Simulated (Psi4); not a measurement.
**C2H6BFO (SMILES COB(C)F): a chain of runs**

Aim: a series of 16 runs (MP2/def2-SVP, UMP2/def2-SVP) of C2H6BFO and its partners. 

The results are computed with Psi4 1.11.

### Step 1. Starting point

The species is C2H6BFO (11 atoms), meant as a singlet with charge 0. As SMILES, `COB(C)F`. The coordinates come from a PBE0-D4/def2-TZVP relaxation. This is one conformer, not always the lowest.

Bond lengths: C1–O2 1.408 Å, O2–B3 1.348 Å, B3–C4 1.569 Å, B3–F5 1.335 Å, C1–H6 1.092 Å, C1–H7 1.092 Å, C1–H8 1.093 Å, C4–H9 1.094 Å, C4–H10 1.090 Å, C4–H11 1.094 Å. Some angles: C1–O2–B3 123.8°, O2–B3–C4 126.0°, O2–B3–F5 114.4°, C4–B3–F5 119.6°, O2–C1–H6 109.0°, O2–C1–H7 108.9°, O2–C1–H8 112.4°, B3–C4–H9 111.5°, B3–C4–H10 111.3°, B3–C4–H11 111.4°.

### Step 2. A single-point energy at MP2/def2-SVP (density fitting, density fitting for correlation) (run 1)

Contents of calc.dat:

```
memory 1.6 GB

molecule m {
  0 1
  C
  O 1 r2
  B 2 r3 1 a3
  C 3 r4 2 a4 1 d4
  F 3 r5 2 a5 1 d5
  H 1 r6 2 a6 3 d6
  H 1 r7 6 a7 2 d7
  H 1 r8 7 a8 6 d8
  H 4 r9 3 a9 5 d9
  H 4 r10 9 a10 3 d10
  H 4 r11 10 a11 9 d11

  r2 = 1.408195
  r3 = 1.348148
  a3 = 123.83599
  r4 = 1.568668
  a4 = 126.02786
  d4 = 0.05822
  r5 = 1.334846
  a5 = 114.40683
  d5 = -179.99147
  r6 = 1.092094
  a6 = 109.04932
  d6 = 119.17437
  r7 = 1.091913
  a7 = 108.58048
  d7 = -118.54532
  r8 = 1.092812
  a8 = 108.92006
  d8 = 118.49004
  r9 = 1.094305
  a9 = 111.51289
  d9 = 121.47246
  r10 = 1.090028
  a10 = 108.05884
  d10 = 122.60356
  r11 = 1.09441
  a11 = 107.98654
  d11 = -114.70341
  symmetry c1
}

set reference rhf
set num_frozen_docc 5

energy_value, wavefunction = energy('mp2/def2-SVP', return_wfn=True)
```

Started as:

```console
$ psi4 -n 1 calc.dat calc.out
```

calc.out, shortened:

```text
[...]
  Running in c1 symmetry.
[...]
  Nuclear repulsion =  171.585247745317758
[...]
  Multiplicity = 1
[...]
  Nalpha       = 20
  Nbeta        = 20
[...]
    Number of basis functions: 100
[...]
   @DF-RHF iter   1:  -277.99479310169664   -9.24107e-01   4.95087e-03 ADIIS/DIIS
[...]
   @DF-RHF iter  11:  -278.12201522519507   -1.17666e-11   7.00916e-09 DIIS
[...]
    Orbital Energies [Eh]
    ---------------------
    Doubly Occupied:
       1A    -26.266224     2A    -20.563732     3A    -11.296567
       4A    -11.214302     5A     -7.671415     6A     -1.563656
       7A     -1.368355     8A     -0.953684     9A     -0.946444
      10A     -0.756144    11A     -0.712446    12A     -0.673361
      13A     -0.669434    14A     -0.631999    15A     -0.610558
      16A     -0.557860    17A     -0.548365    18A     -0.539526
      19A     -0.478893    20A     -0.476187
[...]
  @DF-RHF Final Energy:  -278.12201522519507
   => Energetics <=
    Nuclear Repulsion Energy =            171.5852477453177585
    One-Electron Energy =                -722.4162233871999206
    Two-Electron Energy =                 272.7089604166870345
    Total Energy =                       -278.1220152251950708
[...]
 Multipole Moments:
 ------------------------------------------------------------------------------------
     Multipole            Electronic (a.u.)      Nuclear  (a.u.)        Total (a.u.)
 ------------------------------------------------------------------------------------
 L = 1.  Multiply by 2.5417464519 to convert [e a0] to [Debye]
 Dipole X            :         -0.0052094            0.0063329            0.0011235
 Dipole Y            :          2.5332874           -2.9640313           -0.4307439
 Dipole Z            :          7.6880429           -8.8695569           -1.1815140
 Magnitude           :                                                    1.2575837
[...]
```

Wall time 2.8 s (1 thread of Intel Xeon Platinum 8375C at 2.90GHz (Ice Lake), shared host); peak memory 0.23 GiB.

### Step 3. The distorted shape: the energy at MP2/def2-SVP (density fitting, density fitting for correlation) (run 2)

Contents of c2h6bfo.xyz:

```xyz
11
C2H6BFO
C     -1.338214     0.480041     0.574240
O     -0.214814     0.996741    -0.099560
B      0.844786     0.251641    -0.473160
C      0.993200    -1.057900    -0.270600
F      1.805386     0.934141    -1.100260
H     -1.432314     0.976041     1.542640
H     -2.232914     0.693241    -0.014260
H     -1.267814    -0.598759     0.733840
H      0.947600    -1.307000     0.794000
H      1.947400    -1.412800    -0.660100
H      0.196300    -1.629800    -0.756000
```

Contents of calc.py:

```python
import psi4

psi4.set_memory('1600 MB')
psi4.set_num_threads(1)
psi4.set_output_file('run.log', False)

with open('c2h6bfo.xyz') as f:
    atoms = ''.join(f.readlines()[2:])
mol = psi4.geometry('0 1\n' + atoms + 'symmetry c1')

psi4.set_options({
    'basis': 'def2-SVP',
    'num_frozen_docc': 5,
})

e_tot, wfn = psi4.energy("mp2", return_wfn=True)
print(f'total energy {e_tot:.8f} hartree = {e_tot * 27.211386:.5f} eV')
```

Started as:

```console
$ python calc.py
```

run.log, shortened:

```text
[...]
  Running in c1 symmetry.
[...]
  Nuclear repulsion =  176.860734076147907
[...]
  Multiplicity = 1
[...]
  Nalpha       = 20
  Nbeta        = 20
[...]
    Number of basis functions: 100
[...]
   @DF-RHF iter   1:  -277.93198140837370   -5.54322e-01   5.25882e-03 DIIS/ADIIS
[...]
   @DF-RHF iter  11:  -278.07722866028757   -1.49498e-11   9.56908e-09 DIIS
[...]
    Orbital Energies [Eh]
    ---------------------
    Doubly Occupied:
       1A    -26.254287     2A    -20.552401     3A    -11.293104
       4A    -11.194538     5A     -7.640447     6A     -1.554192
       7A     -1.360268     8A     -0.994560     9A     -0.941657
      10A     -0.746228    11A     -0.714846    12A     -0.668118
      13A     -0.668013    14A     -0.626021    15A     -0.605604
      16A     -0.570819    17A     -0.565491    18A     -0.545025
      19A     -0.484997    20A     -0.467982
[...]
  @DF-RHF Final Energy:  -278.07722866028757
   => Energetics <=
    Nuclear Repulsion Energy =            176.8607340761479065
    One-Electron Energy =                -732.9787330070353164
    Two-Electron Energy =                 278.0407702705998645
    Total Energy =                       -278.0772286602875738
[...]
 Multipole Moments:
 ------------------------------------------------------------------------------------
     Multipole            Electronic (a.u.)      Nuclear  (a.u.)        Total (a.u.)
 ------------------------------------------------------------------------------------
 L = 1.  Multiply by 2.5417464519 to convert [e a0] to [Debye]
 Dipole X            :          5.1874616           -5.9133579           -0.7258963
 Dipole Y            :          4.4735506           -5.4774267           -1.0038761
 Dipole Z            :         -3.5503020            4.1260726            0.5757706
 Magnitude           :                                                    1.3660909
[...]
```

The script printed:

```text
total energy -278.81361612 hartree = -7586.90493 eV
```

Wall time 2.8 s (1 thread of Intel Xeon Platinum 8375C at 2.90GHz (Ice Lake), shared host); peak memory 0.23 GiB.

### Step 4. The distorted shape: the energy at MP2/def2-SVP (density fitting, density fitting for correlation) (run 3)

Contents of job.inp:

```
memory 1.6 GB

molecule {
  0 1
  C     -1.390593     0.942221     0.502750
  O     -0.267193     1.458921    -0.171050
  B      0.792407     0.713821    -0.544650
  C      0.993200    -1.057900    -0.270600
  F      1.753007     1.396321    -1.171750
  H     -1.484693     1.438221     1.471150
  H     -2.285293     1.155421    -0.085750
  H     -1.320193    -0.136579     0.662350
  H      0.947600    -1.307000     0.794000
  H      1.947400    -1.412800    -0.660100
  H      0.196300    -1.629800    -0.756000
  units angstrom
  symmetry c1
}

set basis def2-SVP
set num_frozen_docc 5

energy_value = energy('mp2')
print_variables()
```

Started as:

```console
$ psi4 -n 1 job.inp job.out
```

job.out, shortened:

```text
[...]
  Running in c1 symmetry.
[...]
  Nuclear repulsion =  167.166908834525088
[...]
  Multiplicity = 1
[...]
  Nalpha       = 20
  Nbeta        = 20
[...]
    Number of basis functions: 100
[...]
   @DF-RHF iter   1:  -277.98034240192601   -1.14692e+00   4.90189e-03 ADIIS/DIIS
[...]
   @DF-RHF iter  11:  -278.10471222447705   -1.49498e-11   8.21643e-09 DIIS
[...]
    Orbital Energies [Eh]
    ---------------------
    Doubly Occupied:
       1A    -26.275749     2A    -20.572623     3A    -11.299161
       4A    -11.229722     5A     -7.697651     6A     -1.571573
       7A     -1.375052     8A     -0.950942     9A     -0.926263
      10A     -0.763834    11A     -0.714397    12A     -0.677488
      13A     -0.673869    14A     -0.636791    15A     -0.614651
      16A     -0.549414    17A     -0.547564    18A     -0.526723
      19A     -0.482303    20A     -0.454734
[...]
  @DF-RHF Final Energy:  -278.10471222447705
   => Energetics <=
    Nuclear Repulsion Energy =            167.1669088345250884
    One-Electron Energy =                -713.4622309446351665
    Two-Electron Energy =                 268.1906098856330232
    Total Energy =                       -278.1047122244770549
[...]
 Multipole Moments:
 ------------------------------------------------------------------------------------
     Multipole            Electronic (a.u.)      Nuclear  (a.u.)        Total (a.u.)
 ------------------------------------------------------------------------------------
 L = 1.  Multiply by 2.5417464519 to convert [e a0] to [Debye]
 Dipole X            :          5.0082110           -5.8046695           -0.7964586
 Dipole Y            :          5.7478064           -6.4364672           -0.6886608
 Dipole Z            :         -3.7291567            4.2744170            0.5452602
 Magnitude           :                                                    1.1857102
[...]
```

Run time: 3 s. Hardware: 1 thread of Intel Xeon Platinum 8375C at 2.90GHz (Ice Lake), shared host; peak memory 0.23 GiB.

Runs 4 to 15 aren't shown in full; the table further down has their settings and results.

[end of part 1 of 2]
